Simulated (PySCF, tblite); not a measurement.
**2-thiophenecarbonitrile (C₅H₃NS): isotopologues and vibrational averages**

How do isotopes change the rotational constants and shieldings of 2-thiophenecarbonitrile (C₅H₃NS) (`N#Cc1cccs1`)?

Computed with tblite 0.8.0 (tight binding) and PySCF 2.14.0 (DFT, with response routines of our own); each step states its level. Atoms count from 0 throughout.

## 1. The starting structure

10 atoms, charge 0, multiplicity 1; geometry from: force field or distance geometry start.

Bonds of the start (Å): C1–C2 1.37, C2–C3 1.42, C2–S6 1.77, C3–C4 1.31, C3–H7 1.11, C4–C5 1.35, C4–H8 1.14, C5–H9 1.07, C5–S6 1.84, N0–C1 1.25.

## 2. GFN2-xTB relaxation, lowest of a short conformer search

The job: settings as JSON, then the geometry in Å.

```
{"job": {"xc": "GFN2-xTB", "basis": "xTB", "kind": "relax"}, "charge": 0, "multiplicity": 1}
N      2.810100    -0.612900     2.147500
C      1.779800    -0.382700     1.484100
C      0.634900    -0.146800     0.777500
C      0.488600    -0.092400    -0.632500
C     -0.715200     0.141900    -1.088500
C     -1.751800     0.390300    -0.260500
S     -0.974500     0.249500     1.397500
H      1.411300    -0.316200    -1.210600
H     -0.874100     0.166400    -2.214000
H     -2.773600     0.621600    -0.490700
```

Run with:

```sh
$ OMP_NUM_THREADS=1 python ens_run.py task.json out
```

One launch serves the whole session.

The log of the run:

```text
step      E/eV     max force
  0    -497.75744    8.741
  1    -496.52408   33.729
  2    -498.38206    6.635
  3    -498.69766    3.631
  4    -498.82651    1.170
  5    -498.88511    1.812
  6    -498.93162    1.913
  7    -498.97374    0.540
  8    -498.97945    0.214
  9    -498.98306    0.252
 10    -498.98662    0.347
 11    -498.98968    0.235
 12    -498.99149    0.120
 13    -498.99287    0.188
 14    -498.99411    0.212
 15    -498.99523    0.137
 16    -498.99617    0.131
 17    -498.99719    0.152
 18    -498.99841    0.202
 19    -498.99974    0.180
 20    -499.00103    0.130
 21    -499.00207    0.093
 22    -499.00260    0.071
 23    -499.00274    0.043
 24    -499.00278    0.015
 25    -499.00279    0.009
 26    -499.00280    0.010
 27    -499.00280    0.007
 28    -499.00280    0.004
 29    -499.00281    0.006
 30    -499.00281    0.011
 31    -499.00281    0.011
 32    -499.00281    0.006
 33    -499.00281    0.001
```

Gain 1.245 eV; displacement 0.12 Å root mean square.

## 3. Tight optimisation and Hessian

The job: settings as JSON, then the geometry in Å.

```
{"job": {"xc": "B3LYP", "basis": "pcSseg-1", "grid": 2, "temperatures": [298.15, 1000], "kind": "geom"}, "charge": 0, "multiplicity": 1}
N      2.619626    -0.563325     2.186949
C      1.708151    -0.364942     1.518146
C      0.604205    -0.125056     0.697299
C      0.570401    -0.131532    -0.674506
C     -0.710146     0.150020    -1.180733
C     -1.626501     0.365337    -0.197098
S     -0.956803     0.231726     1.374097
H      1.435166    -0.331635    -1.281365
H     -0.940671     0.190720    -2.229911
H     -2.667898     0.597304    -0.302989
```

The log of the run:

```text
step   0  E = -17557.4707824 eV  max force = 0.96689
step   1  E = -17557.4997345 eV  max force = 0.07957
step   2  E = -17557.4999844 eV  max force = 0.01234
step   3  E = -17557.4999918 eV  max force = 0.00124
step   4  E = -17557.4999918 eV  max force = 0.00124
step   5  E = -17557.4999919 eV  max force = 0.00010
harmonic wavenumbers (cm-1): 160.4 163.1 422.5 491.4 521.1 546.1 598.0 691.8 728.4 749.7 862.5 866.0 934.8 1059.0 1099.3 1163.9 1251.0 1378.9 1458.8 1559.3 2323.8 3205.9 3219.5 3240.0
```

Wall time 12 min (1 thread of Arm Neoverse V2, shared host); peak memory 0.68 GiB.

## 4. Displacements along the modes, parent

The job: settings as JSON, then the geometry in Å.

```
{"job": {"xc": "B3LYP", "basis": "pcSseg-1", "grid": 2, "temperatures": [298.15, 1000], "kind": "vib", "mass_numbers": [14, 12, 12, 12, 12, 12, 32, 1, 1, 1]}, "charge": 0, "multiplicity": 1}
N      2.645303    -0.568317     2.209750
C      1.730641    -0.369813     1.528522
C      0.610734    -0.126878     0.700191
C      0.572718    -0.132310    -0.675736
C     -0.719061     0.151974    -1.187538
C     -1.642101     0.368799    -0.201072
S     -0.961452     0.232372     1.379989
H      1.446847    -0.334487    -1.284451
H     -0.954964     0.194066    -2.245177
H     -2.693135     0.603210    -0.314589
```

The log of the run:

```text
mode    cm-1    km/mol   phi_rrr   E(+)/cm-1  E(-)/cm-1
  1    160.38     0.73      -0.9      29.55      29.63
  2    163.09     3.33      -1.1      30.47      30.57
  3    422.45     0.04      -0.2      76.20      76.28
  4    491.37     1.57     -19.0      87.77      89.14
  5    521.15     1.45     -11.3      93.63      94.44
  6    546.07     4.69       0.1      98.35      98.40
  7    598.01     8.54      -0.3     107.71     107.75
  8    691.80     1.67     -47.3     122.85     126.26
  9    728.41    84.85       1.1     135.12     134.90
 10    749.74     0.71     -49.5     133.28     136.82
 11    862.53    16.68     -98.0     151.83     158.88
 12    866.01     6.21      -0.7     157.66     157.85
 13    934.81     0.41      -0.2     169.62     169.70
 14   1058.97     6.12     -91.9     187.75     194.36
 15   1099.32     3.03      43.9     200.36     197.19
 16   1163.89    12.78       6.0     209.72     209.29
 17   1251.02    11.33      30.0     226.70     224.51
 18   1378.87     0.37      65.8     250.70     245.98
 19   1458.79    20.85      72.9     265.46     260.21
 20   1559.26     0.17     -81.3     277.97     283.81
 21   2323.83    44.65    -601.8     397.54     440.82
 22   3205.90     1.27    -861.7     549.11     610.99
 23   3219.47     0.57    1393.2     632.73     532.66
 24   3239.95     2.94   -1730.1     525.52     649.73
```

It took 13 min on 1 thread of Arm Neoverse V2, shared host; peak memory 0.65 GiB.

## 5. Displacements along the modes, 15N at atom 0

Changed since step 4:

```diff
@@ -1,2 +1,2 @@
-{"job": {"xc": "B3LYP", "basis": "pcSseg-1", "grid": 2, "temperatures": [298.15, 1000], "kind": "vib", "mass_numbers": [14, 12, 12, 12, 12, 12, 32, 1, 1, 1]}, "charge": 0, "multiplicity": 1}
+{"job": {"xc": "B3LYP", "basis": "pcSseg-1", "grid": 2, "temperatures": [298.15, 1000], "kind": "vib", "mass_numbers": [15, 12, 12, 12, 12, 12, 32, 1, 1, 1]}, "charge": 0, "multiplicity": 1}
 N      2.645303    -0.568317     2.209750
```

The log of the run:

```text
mode    cm-1    km/mol   phi_rrr   E(+)/cm-1  E(-)/cm-1
  1    158.85     0.65       0.8      29.34      29.25
  2    160.52     3.07      -1.2      29.95      30.06
  3    421.48     0.03       0.2      76.09      76.01
  4    486.11     1.46     -19.2      86.81      88.20
  5    520.06     1.43      11.4      94.24      93.43
  6    545.42     4.70      -0.1      98.28      98.23
  7    597.53     8.28      -0.3     107.63     107.67
  8    690.47     1.65      46.4     125.99     122.64
  9    728.41    84.81       1.1     135.12     134.90
 10    749.65     0.69     -48.4     133.30     136.77
 11    862.46    16.75     -98.4     151.81     158.88
 12    866.00     6.23       0.7     157.85     157.65
 13    934.81     0.41      -0.2     169.62     169.70
 14   1058.62     6.17     -89.9     187.76     194.22
 15   1099.04     3.06      43.7     200.29     197.14
 16   1160.75    12.49       3.5     209.06     208.82
 17   1250.58    11.50     -31.3     224.38     226.66
 18   1378.51     0.38     -66.1     245.90     250.64
 19   1458.41    20.84     -70.3     260.24     265.30
 20   1558.70     0.14      79.2     283.63     277.95
 21   2295.41    43.65     578.1     434.82     393.24
 22   3205.90     1.27     861.7     610.99     549.11
 23   3219.47     0.57    1393.2     632.73     532.66
 24   3239.95     2.94   -1730.1     525.52     649.73
```

Wall time 13 min (1 thread of Arm Neoverse V2, shared host); peak memory 0.65 GiB.

## 6. Vibrational averages by isotopologue

The job: settings as JSON, then the geometry in Å.

```
{"job": {"xc": "B3LYP", "basis": "pcSseg-1", "grid": 2, "temperatures": [298.15, 1000], "kind": "iso"}, "charge": 0, "multiplicity": 1}
N      2.645303    -0.568317     2.209750
C      1.730641    -0.369813     1.528522
C      0.610734    -0.126878     0.700191
C      0.572718    -0.132310    -0.675736
C     -0.719061     0.151974    -1.187538
C     -1.642101     0.368799    -0.201072
S     -0.961452     0.232372     1.379989
H      1.446847    -0.334487    -1.284451
H     -0.954964     0.194066    -2.245177
H     -2.693135     0.603210    -0.314589
```

The log of the run:

```text
parent
  Be/MHz 5328.575 1808.745 1350.372
  B0/MHz 5298.614 1802.613 1344.439
  ZPE/cm-1 14347.5
  <sigma>(0 K)/ppm -75.172 60.911 52.655 33.237 43.791 32.149 173.972 23.641 24.060 23.784
15N at atom 0
  Be/MHz 5328.544 1751.983 1318.478
  B0/MHz 5298.603 1746.118 1312.751
  ZPE/cm-1 14323.6
  <sigma>(0 K)/ppm -75.101 60.931 52.659 33.236 43.790 32.150 173.977 23.641 24.060 23.784
```

Rotational constants (MHz) at equilibrium and in the ground state:

```csv
isotopologue,Be,B0,zero-point change (cm⁻¹)
parent,"5328.6, 1808.7, 1350.4","5298.6, 1802.6, 1344.4",0.0
15N at atom 0,"5328.5, 1752.0, 1318.5","5298.6, 1746.1, 1312.8",-24.0
```

Shieldings of the first species (ppm): at equilibrium, the vibrational parts at 0 K, and the averages:

```
atom  equilibrium  anharmonic  harmonic     0 K  298.15 K  1000 K
  N0       -67.81        1.04     -8.40  -75.17    -76.58  -84.94
  C1        62.33        0.47     -1.88   60.91     60.78   59.87
  C2        56.60       -1.40     -2.55   52.65     52.26   48.45
  C3        36.45       -0.98     -2.23   33.24     32.96   30.82
  C4        47.57       -1.07     -2.71   43.79     43.63   41.29
  C5        36.06       -1.40     -2.51   32.15     31.77   28.55
  S6       194.20       -5.60    -14.62  173.97    172.06  152.08
  H7        24.03       -0.09     -0.30   23.64     23.64   23.54
  H8        24.46       -0.09     -0.31   24.06     24.06   23.94
  H9        24.19       -0.08     -0.32   23.78     23.77   23.60
```

Isotope effects on the shieldings at 0 K (ppb; positive means more shielded):

```
atom  15N at atom 0
  N0             71
  C1             21
  C2              5
  C3             -1
  C4             -1
  C5              1
  S6              4
  H7              0
  H8              0
  H9              0
```

## 7. Results

| quantity | value |
| --- | --- |
| point group | Cs |
| B0 of the first species | 5298.6, 1802.6, 1344.4 MHz |
| zero-point energy | 14348 cm⁻¹ |
| zero-point change of σ(S6) | -20.22 ppm |

What this shows: Zero-point motion changes the shielding of S6 most, by -20.22 ppm. The largest secondary isotope effect is 21 ppb on C1, 1 bond from the change (15N at atom 0). The job flags a low mode; perturbation theory is less sure for low modes.
